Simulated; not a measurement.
# Li2F: optical response

This session takes Li2F and sets out to relax the cell, relax to small forces and stress, compute the optical spectrum and estimate band transport.

Computed with an electronic-structure code (DFT PBE+D3(BJ), scalar-relativistic, plane waves, PAW, unless a step's input says otherwise).

**1. The structure to begin with**

Symmetry: P-3m1, No. 164, trigonal system. Conventional cell: a = 2.744 Å, b = 2.744 Å, c = 5.242 Å, α = 90.00°, β = 90.00°, γ = 120.00°. Li (site symmetry 3m) is surrounded by 3 F at 2.25 Å and 3 Li at 2.59 Å. F (site symmetry -3m) is surrounded by 6 Li at 2.25 Å.

Coordinates:

```cif
data_structure
_symmetry_space_group_name_H-M 'P 1'
_symmetry_Int_Tables_number 1
_cell_length_a 2.7440
_cell_length_b 2.7440
_cell_length_c 5.2421
_cell_angle_alpha 90.000
_cell_angle_beta 90.000
_cell_angle_gamma 120.000
_cell_volume 34.18
loop_
_atom_site_label
_atom_site_type_symbol
_atom_site_fract_x
_atom_site_fract_y
_atom_site_fract_z
_atom_site_occupancy
Li1 Li 0.66667 0.33333 0.30490 1
Li2 Li 0.33333 0.66667 0.69510 1
F1 F 0.00000 0.00000 0.00000 1
```

The cell was made up by rule, so the compound may not exist in this form.

**2. A first look at the start**

File input.yaml:

```yaml
crystal:
  lattice:
    - [2.7439678036, 0.0, 0.0]
    - [-1.3719839018, 2.3763458251, 0.0]
    - [0.0, 0.0, 5.2421394813]
  atoms:
    - { symbol: Li, position: [0.6666666667, 0.3333333333, 0.3049] }
    - { symbol: Li, position: [0.3333333333, 0.6666666667, 0.6951] }
    - { symbol: F, position: [0.0, 0.0, 0.0] }
basis:
  ecutwfc: 420
kpoints:
  mp_grid: { grid: [9, 9, 4] }
hamiltonian:
  xc: pbe
  dispersion: d3bj
scf:
  occupations: { method: gaussian, width: 0.1 }
output:
  forces: true
  stress: true
  eigenvalues: true
```

Log, shortened:

```text
[...]
SCF converged after 6 iterations
Free energy (F): -1219.996734 eV
[...]
E sigma→0 (E₀):  -1219.994998 eV
Entropy (-TS):   -0.003473 eV (-1.158 meV/atom)
Fermi energy:    3.132791 eV
[...]
--- Forces (eV/Å), atoms counted from 1 ---
  atom   1  Li    -0.00000000     0.00000000    -2.70630147
  atom   2  Li     0.00000000    -0.00000000     2.70630147
  atom   3  F     -0.00000000    -0.00000000     0.00000000
[...]
--- Stress (GPa, compression-positive) ---
        4.773937      -0.000000      -0.000000
       -0.000000       4.773937       0.000000
       -0.000000       0.000000     -13.964927
  P = ⅓ Tr σ = -1.4724 GPa (-14.724 kbar)
--- Band table (eV; the first three rows and the last of 43) ---
  k-point 0: bands = ["-43.0305", "-42.9710", "-19.7272", "-2.1447", "0.1911", "0.4538", "0.4538", "8.6063", "9.0146", "19.0393", "19.0394"]
[...]
```

It took 1.4 s on 1 thread of an Arm CPU, shared host; peak memory 0.27 GiB.

Read-out: pressure -1.5 GPa, largest force 2.71 eV/Å, gap on this mesh none (metal). With stress or forces this large, a rough relaxation on a coarse mesh goes ahead of the careful one.

**3. Coarse relaxation**

input.yaml: that of step 2 with these lines changed.

```diff
@@ -22 +22,6 @@
   eigenvalues: true
+relax:
+  adjacent_minimum: "off"
+  f_tol: 0.05
+  max_steps: 80
+  cell: { stress_tol: 0.5 }
```

Log:

```text
Warning: RAYON_NUM_THREADS=1 ignored (pool sized by the plan → 1); use --threads N
Engine: dft, aarch64-unknown-linux-gnu
Pseudopotentials: kind: paw
Pseudopotential: Li, paw, valence charge 3, recommended cutoff 420 eV (normal), Li.paw
Pseudopotential: F, paw, valence charge 7, recommended cutoff 420 eV (normal), F.paw
Functional definition: PBE
  parameter kappa = 0.804
  parameter beta = 0.06672455060314922
  exchange = pbe_x(kappa = kappa, mu = beta*pi^2/3)
  correlation = pbe_c(beta = beta)
Crystal: 3 atoms, lattice volume = 34.182 Å³
Basis set: ecut = 420 eV, 659 PW (Γ), exchange–correlation on 40×40×72 points (8 copies of the dense FFT grid, shifted against one another)
Bands: 11, of which v1, the nominal top of the filled ones, is band 7 counted from 1 (6 counted from 0)
Symmetry: 12 space group operations
Space group: P-3m1 (ITA 164), of the structure as read, at distance tolerance 3.2e-5 Å
k-points: 43 of 324
Non-local potential: Li, projectors of the file, l = 0: 3, l = 1: 2, l = 2: 1
Non-local potential: F, projectors of the file, l = 0: 2, l = 1: 2, l = 2: 1
PAW form: soft (Blöchl's): semilocal exchange-correlation on the pseudo side does not see the compensation charge
PAW one-centre angular grid: Li, 110 points (default); XC on 64 Gauss nodes
PAW one-centre angular grid: F, 110 points (default); XC on 64 Gauss nodes
Initial density: superposition of atomic densities (neutral atoms: chi_scale 0, normalization atom), corrected by the library's trained network
Initial wavefunctions: pseudopotential atomic-orbital guess
Functional: x = pbe(κ = 0.804, μ = 0.2195149727645171), c = pbe(β = 0.06672455060314922)
SCF iter   1: F=—  HF=-1219.998941 eV  |F-HF|=—  |Δ(HF+E_count)|=         —  Δρ=2.77e-3  dr2=5.61e-3  ethr=1.77e-3  ⟨swp⟩=4.9  Hψ=2526  notcnv=0
preconditioner: auto → none  [metal: Δε(μ)=0.079 eV  Ē_g=11.404 eV  σ=0.100 eV  W_gap=0.37  n_scr=2 (ndim 8)  ℏωp=16.8 eV  f_vac=0.000  D(μ)=0.70/eV (n_scr^D=2)  sad-step TF]
SCF iter   2: F=—  HF=-1219.998427 eV  |F-HF|=—  |Δ(HF+E_count)|=   5.15e-4  Δρ=1.93e-3  dr2=4.15e-3  ethr=4.32e-5  ⟨swp⟩=1.0  Hψ=817  notcnv=0
SCF iter   3: F=—  HF=-1219.997097 eV  |F-HF|=—  |Δ(HF+E_count)|=   1.33e-3  Δρ=8.43e-4  dr2=9.16e-4  ethr=3.19e-5  ⟨swp⟩=1.0  Hψ=458  notcnv=0
SCF iter   4: F=—  HF=-1219.996681 eV  |F-HF|=—  |Δ(HF+E_count)|=   4.16e-4  Δρ=3.99e-5  dr2=5.85e-7  ethr=7.05e-6  ⟨swp⟩=2.1  Hψ=618  notcnv=0
SCF iter   5: F=—  HF=-1219.996734 eV  |F-HF|=—  |Δ(HF+E_count)|=   5.27e-5  Δρ=5.92e-6  dr2=5.91e-9  ethr=4.50e-9  ⟨swp⟩=2.0  Hψ=777  notcnv=0
SCF iter   6: F=-1219.996734 eV  HF=-1219.996734 eV  |F-HF|=6.79e-10  |Δ(HF+E_count)|=   1.17e-8  Δρ=1.62e-6  dr2=7.36e-10  ethr=4.54e-11  ⟨swp⟩=3.0  Hψ=1722  notcnv=0
SCF 1 converged in 6 iterations: F = -1219.996734 eV  dr2 = 7.36e-10
relax step   1: F+E_penalty+E_count = -1219.99673418 eV  Δ(F+E_penalty+E_count) = +0.000e0 eV  max|allowed force component| = 2.706e0 eV/Å  Δτ_max = 0.0000 Å  P = -1.472 GPa  Ω = 34.182 Å³  (6 SCF iters, dr2 threshold 1.00e-7 eV, accepted)
Crystal: 3 atoms, lattice volume = 35.145 Å³
Basis set: ecut = 420 eV, 677 PW (Γ), exchange–correlation on 40×40×72 points (8 copies of the dense FFT grid, shifted against one another)
Initial density: handed on by an earlier stage of this run
Initial wavefunctions: those handed on with the density
iter 1 solved again at ethr=1.03e-3 eV; its pass at ethr=3.10e-3 eV (dr2=1.34e-1 eV) is discarded
SCF iter   1: F=—  HF=-1220.803081 eV  |F-HF|=—  |Δ(HF+E_count)|=         —  Δρ=2.70e-2  dr2=1.34e-1  ethr=1.03e-3  ⟨swp⟩=1.0  Hψ=3714  notcnv=0
preconditioner: auto → none  [insulator: Δε(μ)=0.186 eV  Ē_g=12.893 eV  σ=0.100 eV  W_gap=0.59  n_scr=2 (ndim 8)  ℏωp=16.6 eV  f_vac=0.000  D(μ)=0.83/eV (n_scr^D=2)  ε∞_Penn≈2.7]
SCF iter   2: F=—  HF=-1220.807852 eV  |F-HF|=—  |Δ(HF+E_count)|=   4.77e-3  Δρ=1.36e-2  dr2=2.70e-2  ethr=1.03e-3  ⟨swp⟩=3.1  Hψ=819  notcnv=0
SCF iter   3: F=—  HF=-1220.812850 eV  |F-HF|=—  |Δ(HF+E_count)|=   5.00e-3  Δρ=4.86e-3  dr2=2.79e-3  ethr=2.08e-4  ⟨swp⟩=2.6  Hψ=973  notcnv=0
SCF iter   4: F=—  HF=-1220.815357 eV  |F-HF|=—  |Δ(HF+E_count)|=   2.51e-3  Δρ=7.44e-4  dr2=1.12e-4  ethr=2.15e-5  ⟨swp⟩=1.6  Hψ=542  notcnv=0
SCF iter   5: F=—  HF=-1220.815496 eV  |F-HF|=—  |Δ(HF+E_count)|=   1.38e-4  Δρ=3.73e-5  dr2=2.45e-7  ethr=8.64e-7  ⟨swp⟩=2.8  Hψ=760  notcnv=0
SCF iter   6: F=-1220.815496 eV  HF=-1220.815496 eV  |F-HF|=6.28e-10  |Δ(HF+E_count)|=   1.28e-7  Δρ=3.81e-6  dr2=1.92e-9  ethr=1.89e-9  ⟨swp⟩=5.0  Hψ=2162  notcnv=0
SCF 2 converged in 6 iterations: F = -1220.815496 eV  dr2 = 1.92e-9
relax step   2: F+E_penalty+E_count = -1220.81549565 eV  Δ(F+E_penalty+E_count) = -8.188e-1 eV  max|allowed force component| = 1.232e0 eV/Å  Δτ_max = 0.1984 Å  P = -2.810 GPa  Ω = 35.145 Å³  energy of the carried Pulay correction = -1.972e-3 eV  (6 SCF iters, dr2 threshold 3.00e-7 eV, accepted)
Crystal: 3 atoms, lattice volume = 34.254 Å³
iter 1 solved again at ethr=3.92e-4 eV; its pass at ethr=3.10e-3 eV (dr2=5.09e-2 eV) is discarded
SCF iter   1: F=—  HF=-1221.038044 eV  |F-HF|=—  |Δ(HF+E_count)|=         —  Δρ=1.97e-2  dr2=5.11e-2  ethr=3.92e-4  ⟨swp⟩=1.0  Hψ=3858  notcnv=0
preconditioner: auto → none  [insulator: Δε(μ)=0.196 eV  Ē_g=13.807 eV  σ=0.100 eV  W_gap=0.64  n_scr=2 (ndim 8)  ℏωp=16.8 eV  f_vac=0.000  D(μ)=0.89/eV (n_scr^D=2)  ε∞_Penn≈2.5]
SCF iter   2: F=—  HF=-1221.050580 eV  |F-HF|=—  |Δ(HF+E_count)|=   1.25e-2  Δρ=9.33e-3  dr2=1.03e-2  ethr=3.92e-4  ⟨swp⟩=2.0  Hψ=659  notcnv=0
SCF iter   3: F=—  HF=-1221.057435 eV  |F-HF|=—  |Δ(HF+E_count)|=   6.85e-3  Δρ=5.03e-3  dr2=4.89e-3  ethr=7.90e-5  ⟨swp⟩=2.2  Hψ=952  notcnv=0
SCF iter   4: F=—  HF=-1221.056307 eV  |F-HF|=—  |Δ(HF+E_count)|=   1.13e-3  Δρ=3.88e-4  dr2=3.26e-5  ethr=3.76e-5  ⟨swp⟩=2.0  Hψ=600  notcnv=0
SCF iter   5: F=—  HF=-1221.056320 eV  |F-HF|=—  |Δ(HF+E_count)|=   1.38e-5  Δρ=4.09e-5  dr2=2.66e-7  ethr=2.31e-9  ⟨swp⟩=4.4  Hψ=2873  notcnv=0
SCF iter   6: F=-1221.056321 eV  HF=-1221.056321 eV  |F-HF|=4.76e-9  |Δ(HF+E_count)|=   1.73e-7  Δρ=5.01e-6  dr2=4.81e-9  ethr=2.05e-9  ⟨swp⟩=2.7  Hψ=1659  notcnv=0
SCF 3 converged in 6 iterations: F = -1221.056321 eV  dr2 = 4.81e-9
relax step   3: F+E_penalty+E_count = -1221.05632051 eV  Δ(F+E_penalty+E_count) = -2.408e-1 eV  max|allowed force component| = 9.800e-2 eV/Å  Δτ_max = 0.1525 Å  P = -0.273 GPa  Ω = 34.254 Å³  energy of the carried Pulay correction = -1.488e-4 eV  (6 SCF iters, dr2 threshold 3.00e-7 eV, accepted)
Crystal: 3 atoms, lattice volume = 34.136 Å³
iter 1 solved again at ethr=2.64e-6 eV; its pass at ethr=3.10e-3 eV (dr2=3.43e-4 eV) is discarded
SCF iter   1: F=—  HF=-1221.057938 eV  |F-HF|=—  |Δ(HF+E_count)|=         —  Δρ=1.61e-3  dr2=3.38e-4  ethr=2.64e-6  ⟨swp⟩=2.0  Hψ=3596  notcnv=0
preconditioner: auto → none  [insulator: Δε(μ)=0.202 eV  Ē_g=13.748 eV  σ=0.100 eV  W_gap=0.64  n_scr=2 (ndim 8)  ℏωp=16.8 eV  f_vac=0.000  D(μ)=0.88/eV (n_scr^D=2)  ε∞_Penn≈2.5]
SCF iter   2: F=—  HF=-1221.058026 eV  |F-HF|=—  |Δ(HF+E_count)|=   8.84e-5  Δρ=7.60e-4  dr2=6.84e-5  ethr=2.60e-6  ⟨swp⟩=1.0  Hψ=474  notcnv=0
SCF iter   3: F=—  HF=-1221.058076 eV  |F-HF|=—  |Δ(HF+E_count)|=   5.01e-5  Δρ=4.48e-4  dr2=3.79e-5  ethr=5.26e-7  ⟨swp⟩=2.0  Hψ=615  notcnv=0
SCF iter   4: F=-1221.058067 eV  HF=-1221.058067 eV  |F-HF|=1.38e-7  |Δ(HF+E_count)|=   8.90e-6  Δρ=3.82e-5  dr2=2.63e-7  ethr=2.31e-9  ⟨swp⟩=4.8  Hψ=2747  notcnv=0
SCF 4 converged in 4 iterations: F = -1221.058067 eV  dr2 = 2.63e-7
relax step   4: F+E_penalty+E_count = -1221.05806732 eV  Δ(F+E_penalty+E_count) = -1.747e-3 eV  max|allowed force component| = 1.666e-3 eV/Å  Δτ_max = 0.0122 Å  P = +0.061 GPa  Ω = 34.136 Å³  energy of the carried Pulay correction = +9.614e-5 eV  (4 SCF iters, dr2 threshold 3.00e-7 eV, accepted)
Initial wavefunctions: pseudopotential atomic-orbital guess (no wavefunctions were taken with the density)
iter 1 solved again at ethr=1.97e-7 eV; its pass at ethr=3.10e-3 eV (dr2=2.56e-5 eV) is discarded
SCF iter   1: F=—  HF=-1221.060185 eV  |F-HF|=—  |Δ(HF+E_count)|=         —  Δρ=3.74e-4  dr2=6.10e-6  ethr=1.97e-7  ⟨swp⟩=2.0  Hψ=3580  notcnv=0
preconditioner: auto → none  [insulator: Δε(μ)=0.202 eV  Ē_g=13.734 eV  σ=0.100 eV  W_gap=0.64  n_scr=2 (ndim 8)  ℏωp=16.8 eV  f_vac=0.000  D(μ)=0.88/eV (n_scr^D=2)  ε∞_Penn≈2.5]
SCF iter   2: F=—  HF=-1221.060229 eV  |F-HF|=—  |Δ(HF+E_count)|=   4.40e-5  Δρ=1.77e-4  dr2=1.45e-6  ethr=4.70e-8  ⟨swp⟩=2.0  Hψ=604  notcnv=0
SCF iter   3: F=—  HF=-1221.060243 eV  |F-HF|=—  |Δ(HF+E_count)|=   1.37e-5  Δρ=7.24e-5  dr2=7.23e-7  ethr=1.12e-8  ⟨swp⟩=2.0  Hψ=645  notcnv=0
SCF iter   4: F=—  HF=-1221.060244 eV  |F-HF|=—  |Δ(HF+E_count)|=   6.39e-7  Δρ=6.82e-6  dr2=3.03e-9  ethr=5.56e-9  ⟨swp⟩=2.0  Hψ=623  notcnv=0
SCF iter   5: F=-1221.060244 eV  HF=-1221.060244 eV  |F-HF|=1.49e-10  |Δ(HF+E_count)|=   1.88e-8  Δρ=7.77e-7  dr2=6.56e-11  ethr=2.31e-11  ⟨swp⟩=4.0  Hψ=1313  notcnv=0
SCF 5 converged in 5 iterations: F = -1221.060244 eV  dr2 = 6.56e-11
relax step   5: F+E_penalty+E_count = -1221.06024370 eV  Δ(F+E_penalty+E_count) = -2.176e-3 eV  max|allowed force component| = 1.492e-3 eV/Å  Δτ_max = 0.0000 Å  P = +0.169 GPa  Ω = 34.136 Å³  stress off target by 3.18e-1 GPa  SCF on the basis re-selected at this cell (its energy is not comparable with the rows above)  (5 SCF iters)
basis re-selected at this cell: Δ(F+E_penalty+E_count) = -2.176e-3 eV, ΔP = +0.107 GPa vs the last step (what re-selecting the basis moved, of the pressure what is left beyond the Pulay correction that the steps carried, after the strain that the cell walked since its last selection, with what the two solves' SCF thresholds leave and, on support functions, any second-order correction that the steps lacked; it is no measure of the basis error at this ecutwfc). This SCF's stress stands 3.18e-1 GPa from its target on what of the cell is left free (relax.cell.stress_tol is 5.00e-1 GPa) and its largest allowed force component is 1.49e-3 eV/Å (relax.f_tol is 5.00e-2 eV/Å): within both
SCF converged after 5 iterations
Free energy (F): -1221.060244 eV
Harris-Foulkes:  -1221.060244 eV  (|F-HF|=1.49e-10)
Internal energy: -1221.055829 eV  (E = F + TS)
E sigma→0 (E₀):  -1221.058036 eV
Entropy (-TS):   -0.004415 eV (-1.472 meV/atom)
Fermi energy:    4.841165 eV
--- Per-component energies (eV) ---
  E_band       = -229.573835
  E_kinetic    = 252.294396
  E_local      = -1060.933962  (includes V_loc(G=0)·N_el)
  E_nonlocal   = 7.140069
  E_hartree    = 397.309359
  E_xc         = -102.123349
  E_vxc        = -131.057780  (∫ρ·V_xc dr)
  E_paw        = -242.761231  (= ΣΔE_a)
  E_vpaw       = -91.637226  (= ΣTr[D̂ρ^β])
  E_aug_tail   = 0.002168  (compensation charges beyond the density's cutoff)
  E_ewald      = -471.456024
  E_disp       = -0.527255  (pairwise vdW)
  E_smearing   = -0.004415  (= −TS)
  E_closure    = -0.000000  (closes the sum)
  Σ components = -1221.060244   (vs F -1221.060244, Δ=0.00e0)
--- Forces (eV/Å), atoms counted from 1 ---
  atom   1  Li    -0.00000000     0.00000000    -0.00149162
  atom   2  Li     0.00000000    -0.00000000     0.00149162
  atom   3  F      0.00000000     0.00000000     0.00000000
  max |Σ_I F_I| component: 1.16e-18 eV/Å
--- Stress (GPa, compression-positive) ---
        0.317767      -0.000000      -0.000000
       -0.000000       0.317767       0.000000
       -0.000000       0.000000      -0.129221
  P = ⅓ Tr σ = 0.1688 GPa (1.688 kbar)
--- Band table (eV; the first three rows and the last of 43) ---
  k-point 0: bands = ["-42.5371", "-42.4981", "-21.8639", "-3.5394", "-2.1516", "-2.1516", "1.6821", "8.4227", "9.7292", "18.0789", "18.0789"]
  k-point 1: bands = ["-42.5335", "-42.5017", "-21.8638", "-3.6133", "-2.1515", "-2.1515", "2.0011", "7.4290", "10.8633", "17.6611", "18.2883"]
  k-point 2: bands = ["-42.5289", "-42.5063", "-21.8637", "-3.6833", "-2.1511", "-2.1511", "2.3622", "6.7494", "11.7987", "16.1706", "18.5765"]
  k-point 42: bands = ["-42.4778", "-42.4778", "-21.4357", "-3.8515", "-3.8515", "-3.2280", "8.0173", "8.0173", "9.2611", "11.8735", "14.1111"]
--- Relaxed structure (4 steps of the walk, 4 accepted, 1 SCFs on fresh bases) ---
  F+E_penalty+E_count = -1221.06024370 eV   max|allowed force component| = 1.492e-3 eV/Å   (the final SCF, on the basis selected at the relaxed cell)
  cell:  # Å, volume = 34.1357 Å³
    - [2.819590134464421, 6.513489929759699e-34, -9.372605809610852e-18]
    - [-1.4097950672322106, 2.4418366847061703, 4.6863029048054255e-18]
    - [-1.7905642658269912e-17, -7.647581003027227e-34, 4.957996523758227]
  atoms:
    - { symbol: Li, position: [0.6666666666666667, 0.33333333333333337, 0.2356405697377448] }
    - { symbol: Li, position: [0.33333333333333337, 0.6666666666666667, 0.7643594302622554] }
    - { symbol: F, position: [-1.088361564712245e-33, -5.69959241611208e-34, 2.967364920549937e-67] }
```

Run time: 6.1 s. Hardware: 1 thread of an Arm CPU, shared host; peak memory 0.29 GiB.

The steps of the relaxation:

```csv
step,E - E(step 1) (eV/cell),largest force component (eV/Å),pressure (GPa),volume (Å³)
1,0.0000,2.7063,-1.47,34.18
2,-0.8188,1.2318,-2.81,35.15
3,-1.0596,0.0980,-0.27,34.25
4,-1.0613,0.0017,0.06,34.14
5,-1.0635,0.0015,0.17,34.14
```

Step 1 is the start. Step 5 repeats the geometry before it on a plane-wave basis chosen anew for that cell, so its energy need not be comparable with the rows above.

|  | before | after | change |
| --- | --- | --- | --- |
| a (Å) | 2.744 | 2.820 | +2.8 % |
| b (Å) | 2.744 | 2.820 | +2.8 % |
| c (Å) | 5.242 | 4.958 | -5.4 % |
| volume (Å³/atom) | 11.39 | 11.38 | -0.1 % |
| shortest distance (Å) | 2.250 | 2.004 | -11.0 % |
| space group (0.01 Å) | P-3m1 | P-3m1 | same |

Forces and stress were held to the start's 12 operations: a distortion of lower symmetry was not tested.

**4. The relaxation**

File input.yaml:

```yaml
crystal:
  lattice:
    - [2.8195901345, 0.0, 0.0]
    - [-1.4097950672, 2.4418366847, 0.0]
    - [0.0, 0.0, 4.9579965238]
  atoms:
    - { symbol: Li, position: [0.6666666667, 0.3333333333, 0.2356405697] }
    - { symbol: Li, position: [0.3333333333, 0.6666666667, 0.7643594303] }
    - { symbol: F, position: [0.0, 0.0, 0.0] }
basis:
  ecutwfc: 420
kpoints:
  mp_grid: { grid: [18, 18, 8] }
hamiltonian:
  xc: pbe
  dispersion: d3bj
scf:
  occupations: { method: gaussian, width: 0.1 }
output:
  forces: true
  stress: true
  eigenvalues: true
relax:
  adjacent_minimum: "off"
  f_tol: 0.005
  max_steps: 80
  cell: { stress_tol: 0.05 }
```

Log, shortened:

```text
Warning: RAYON_NUM_THREADS=1 ignored (pool sized by the plan → 1); use --threads N
[...]
[... 4 set-up lines as earlier in the session ...]
[...]
Crystal: 3 atoms, lattice volume = 34.136 Å³
Basis set: ecut = 420 eV, 677 PW (Γ), exchange–correlation on 40×40×72 points (8 copies of the dense FFT grid, shifted against one another)
Bands: 11, of which v1, the nominal top of the filled ones, is band 7 counted from 1 (6 counted from 0)
[... 2 set-up lines as earlier in the session ...]
k-points: 266 of 2592
[...]
SCF iter   1: F=—  HF=-1221.066571 eV  |F-HF|=—  |Δ(HF+E_count)|=         —  Δρ=2.34e-3  dr2=8.89e-4  ethr=1.77e-3  ⟨swp⟩=4.8  Hψ=15544  notcnv=0
[...]
       -0.000000       0.012763       0.000000
       -0.000000       0.000000       0.020534
  P = ⅓ Tr σ = 0.0154 GPa (0.154 kbar)
--- Band table (eV; the first three rows and the last of 266) ---
  k-point 0: bands = ["-42.5682", "-42.5293", "-21.8792", "-3.5503", "-2.1898", "-2.1898", "1.6692", "8.3642", "9.7115", "17.9642", "17.9642"]
[...]
--- Relaxed structure (5 steps of the walk, 4 accepted, 2 SCFs on fresh bases) ---
  F+E_penalty+E_count = -1221.06685781 eV   max|allowed force component| = 3.450e-4 eV/Å   (the final SCF, on the basis selected at the relaxed cell)
  cell:  # Å, volume = 34.2806 Å³
    - [2.826966737591271, -2.8943070624171233e-11, 1.737676927323101e-30]
    - [-1.4134833687705701, 2.4482250104221293, -3.476639919535408e-30]
    - [3.0531942530362385e-30, -5.2961412392229784e-30, 4.953092807619685]
  atoms:
    - { symbol: Li, position: [0.6666666666666667, 0.33333333333333337, 0.23531549514889827] }
    - { symbol: Li, position: [0.33333333333333337, 0.6666666666666667, 0.7646845048511017] }
    - { symbol: F, position: [-1.4128105344346327e-35, -1.9718046219506285e-35, 2.6975641145545612e-36] }
```

Wall time 48 s (1 thread of an Arm CPU, shared host); peak memory 0.38 GiB.

Step by step:

```
step  E - E(step 1) (eV/cell)  largest force component (eV/Å)  pressure (GPa)  volume (Å³)
   1                   0.0000                          0.0062            0.16        34.14
   2                   0.0001                          0.0114            0.06        34.25
   3                   0.0000                          0.0050            0.05        34.22
   4                   0.0001                          0.0020            0.03        34.25
   5                  -0.0002                          0.0020            0.05        34.25
   6                  -0.0001                          0.0004            0.01        34.28
   7                  -0.0002                          0.0003            0.02        34.28
```

Step 1 is the start. Steps 5, 7 each repeat the geometry before them on a plane-wave basis chosen anew, so the energy can jump there without any move.

|  | before | after | change |
| --- | --- | --- | --- |
| a (Å) | 2.820 | 2.827 | +0.3 % |
| b (Å) | 2.820 | 2.827 | +0.3 % |
| c (Å) | 4.958 | 4.953 | -0.1 % |
| volume (Å³/atom) | 11.38 | 11.43 | +0.4 % |
| shortest distance (Å) | 2.004 | 2.006 | +0.1 % |
| space group (0.01 Å) | P-3m1 | P-3m1 | same |

Forces and stress were held to the start's 12 operations: a distortion of lower symmetry was not tested.

It is a trial structure (swap of Ag by Li in Ag2F), so another structure or a mixture of phases may lie lower.

(Continued in part 2 of 2.)
